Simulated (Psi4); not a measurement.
# CAM-B3LYP/cc-pVQZ (density fitting, sweep point 6) run of BCl3 (SMILES ClB(Cl)Cl)

Aim: the vertical singlet–triplet gap of BCl3 at CAM-B3LYP/cc-pVQZ (density fitting, sweep point 6), from 2 runs. The job is set up through a Python script.

The results are computed with Psi4 1.11.

### 1 The molecule

The species is BCl3 (4 atoms), meant as a singlet with charge 0. As SMILES, `ClB(Cl)Cl`. Geometry: relaxed at GFN2-xTB.

Bond lengths: B1–Cl2 1.722 Å, B1–Cl3 1.723 Å, B1–Cl4 1.724 Å. Angles: Cl2–B1–Cl3 120.0°, Cl2–B1–Cl4 120.0°, Cl3–B1–Cl4 120.0°.

### 2 A single-point energy at CAM-B3LYP/cc-pVQZ (density fitting, sweep point 6)

Contents of calc.py:

```python
import psi4

psi4.set_memory(1600000000)
psi4.set_num_threads(1)
psi4.set_output_file('bcl3.out', False)

m = psi4.geometry("""
0 1
B      0.000530     0.000400     0.004030
Cl     1.722160    -0.027500     0.011870
Cl    -0.837250     1.505610    -0.018540
Cl    -0.885440    -1.478510     0.002640
units angstrom
symmetry c1
""")

psi4.set_options({
    'basis': 'cc-pVQZ',
    'reference': 'rks',
    'puream': True,
    'scf_type': 'df',
    'dft_radial_points': 99,
    'dft_spherical_points': 590,
})

result = psi4.energy('cam-b3lyp')
print(f'cam-b3lyp energy: {result:.10f} Eh')
for k, v in sorted(psi4.core.scalar_variables().items()):
    print(f'{k:45s} {v:18.10f}')
```

Started as:

```bash
$ python calc.py
```

bcl3.out:

```text
[...]
  Running in c1 symmetry.
[...]
  Nuclear repulsion =  232.068676989029029
[...]
  Multiplicity = 1
[...]
  Nalpha       = 28
  Nbeta        = 28
[...]
    Number of basis functions: 232
[...]
   @DF-RKS iter   1: -1405.63588810616602   -1.74823e-02   1.56933e-03 ADIIS/DIIS
[...]
   @DF-RKS iter   6: -1405.67794273783579   -8.35833e-07   8.80461e-07 DIIS
[...]
    Orbital Energies [Eh]
    ---------------------
    Doubly Occupied:
       1A   -101.656006     2A   -101.655874     3A   -101.655704
       4A     -9.562505     5A     -9.562358     6A     -9.562168
       7A     -7.324489     8A     -7.324346     9A     -7.324161
      10A     -7.320226    11A     -7.320077    12A     -7.319885
      13A     -7.318282    14A     -7.318136    15A     -7.317947
      16A     -6.968609    17A     -0.987581    18A     -0.933758
      19A     -0.933441    20A     -0.604936    21A     -0.530692
      22A     -0.530578    23A     -0.486695    24A     -0.420502
      25A     -0.420477    26A     -0.413620    27A     -0.413427
      28A     -0.384690
[...]
  @DF-RKS Final Energy: -1405.67794273783579
   => Energetics <=
    Nuclear Repulsion Energy =            232.0686769890290293
    One-Electron Energy =               -2401.3654968413379720
    Two-Electron Energy =                 831.5346492385448300
    DFT Exchange-Correlation Energy =     -67.9157721240717365
    Empirical Dispersion Energy =           0.0000000000000000
    VV10 Nonlocal Energy =                  0.0000000000000000
    Total Energy =                      -1405.6779427378360197
[...]
 Multipole Moments:
 ------------------------------------------------------------------------------------
     Multipole            Electronic (a.u.)      Nuclear  (a.u.)        Total (a.u.)
 ------------------------------------------------------------------------------------
 L = 1.  Multiply by 2.5417464519 to convert [e a0] to [Debye]
 Dipole X            :          0.0036835           -0.0004256            0.0032579
 Dipole Y            :          0.0024815           -0.0003212            0.0021603
 Dipole Z            :          0.0056217           -0.0032361            0.0023856
 Magnitude           :                                                    0.0045795
[...]
```

Standard output:

```text
cam-b3lyp energy: -1405.6779427378 Eh
CURRENT ENERGY                                  -1405.6779427378
CURRENT REFERENCE ENERGY                        -1405.6779427378
DD SOLVATION ENERGY                                 0.0000000000
DFT FUNCTIONAL TOTAL ENERGY                     -1405.6779427378
DFT TOTAL ENERGY                                -1405.6779427378
DFT VV10 ENERGY                                     0.0000000000
DFT XC ENERGY                                     -67.9157721241
GRID ELECTRONS ALPHA                               28.0000000320
GRID ELECTRONS BETA                                28.0000000320
GRID ELECTRONS TOTAL                               56.0000000641
NUCLEAR REPULSION ENERGY                          232.0686769890
ONE-ELECTRON ENERGY                             -2401.3654968413
PCM POLARIZATION ENERGY                             0.0000000000
PE ENERGY                                           0.0000000000
SCF ITERATION ENERGY                            -1405.6779427378
SCF ITERATIONS                                      6.0000000000
SCF TOTAL ENERGY                                -1405.6779427378
TWO-ELECTRON ENERGY                               831.5346492385
XC GRID RADIAL POINTS                              99.0000000000
XC GRID SPHERICAL POINTS                          590.0000000000
XC GRID TOTAL POINTS                           220371.0000000000
```

It took 17 s on 1 thread of AMD EPYC 9R45 (Zen 5), shared host; peak memory 1.4 GiB.

### 3 The triplet

Contents of bcl3.py:

```python
import psi4

psi4.set_memory(1600000000)
psi4.set_num_threads(1)
psi4.set_output_file('output.dat', False)

molecule = psi4.geometry("""
0 3
B      0.000530     0.000400     0.004030
Cl     1.722160    -0.027500     0.011870
Cl    -0.837250     1.505610    -0.018540
Cl    -0.885440    -1.478510     0.002640
symmetry c1
""")

options = {'basis': 'cc-pVQZ', 'reference': 'uks', 'puream': True, 'scf_type': 'df', 'dft_radial_points': 99, 'dft_spherical_points': 590, 'maxiter': 150}
psi4.set_options(options)

e_tot, wfn = psi4.energy('CAM-B3LYP', return_wfn=True)
print(f'total energy {e_tot:.8f} hartree = {e_tot * 27.211386:.5f} eV')
```

Started as:

```bash
$ python bcl3.py
```

output.dat:

```text
[...]
  Running in c1 symmetry.
[...]
  Nuclear repulsion =  232.068676989029029
[...]
  Multiplicity = 3
[...]
  Nalpha       = 29
  Nbeta        = 27
[...]
    Number of basis functions: 232
[...]
   @DF-UKS iter   1: -1405.40266282211087    2.15743e-01   1.65882e-03 DIIS/ADIIS
[...]
   @DF-UKS iter   8: -1405.46504544611366   -5.17089e-08   9.27275e-07 DIIS
[...]
   @S^2 Observed:                2.010969732E+00
[...]
    Orbital Energies [Eh]
    ---------------------
    Alpha Occupied:
       1A   -101.680337     2A   -101.680202     3A   -101.680102
       4A     -9.583897     5A     -9.583784     6A     -9.583702
       7A     -7.347605     8A     -7.347470     9A     -7.347372
      10A     -7.343401    11A     -7.343292    12A     -7.343214
      13A     -7.339077    14A     -7.338972    15A     -7.338895
      16A     -6.875105    17A     -0.995795    18A     -0.948247
      19A     -0.948219    20A     -0.610351    21A     -0.534553
      22A     -0.534550    23A     -0.495025    24A     -0.445268
      25A     -0.445092    26A     -0.429428    27A     -0.429392
      28A     -0.420004    29A     -0.179321
    Alpha Virtual:
[...]
  @DF-UKS Final Energy: -1405.46504544611366
   => Energetics <=
    Nuclear Repulsion Energy =            232.0686769890290293
    One-Electron Energy =               -2400.7217871191260201
    Two-Electron Energy =                 831.0790547005769895
    DFT Exchange-Correlation Energy =     -67.8909900165936762
    Empirical Dispersion Energy =           0.0000000000000000
    VV10 Nonlocal Energy =                  0.0000000000000000
    Total Energy =                      -1405.4650454461136633
[...]
 Multipole Moments:
 ------------------------------------------------------------------------------------
     Multipole            Electronic (a.u.)      Nuclear  (a.u.)        Total (a.u.)
 ------------------------------------------------------------------------------------
 L = 1.  Multiply by 2.5417464519 to convert [e a0] to [Debye]
 Dipole X            :         -0.0004989           -0.0004256           -0.0009245
 Dipole Y            :         -0.0003859           -0.0003212           -0.0007071
 Dipole Z            :         -0.0017153           -0.0032361           -0.0049514
 Magnitude           :                                                    0.0050864
[...]
```

The script printed:

```text
total energy -1405.46504545 hartree = -38244.65186 eV
```

It took 33 s on 1 thread of AMD EPYC 9R45 (Zen 5), shared host; peak memory 1.4 GiB.

### 4 Outcome

At CAM-B3LYP/cc-pVQZ (density fitting, sweep point 6):

| quantity | value |
| --- | --- |
| singlet: total energy | -1405.67794 Eh |
| singlet: dipole moment | 0.01 D |
| singlet: HOMO energy | -10.47 eV |
| singlet: LUMO energy | -0.50 eV |
| singlet: HOMO–LUMO gap | 9.97 eV |
| triplet: total energy | -1405.46505 Eh |
| triplet: dipole moment | 0.01 D |
| triplet: HOMO energy (highest over α and β) | -4.88 eV |
| triplet: ⟨S²⟩ | 2.011 |
| vertical energy of the triplet above the singlet | 5.793 eV |

What this shows: At this shape the triplet lies 5.79 eV (559 kJ/mol) above the singlet.
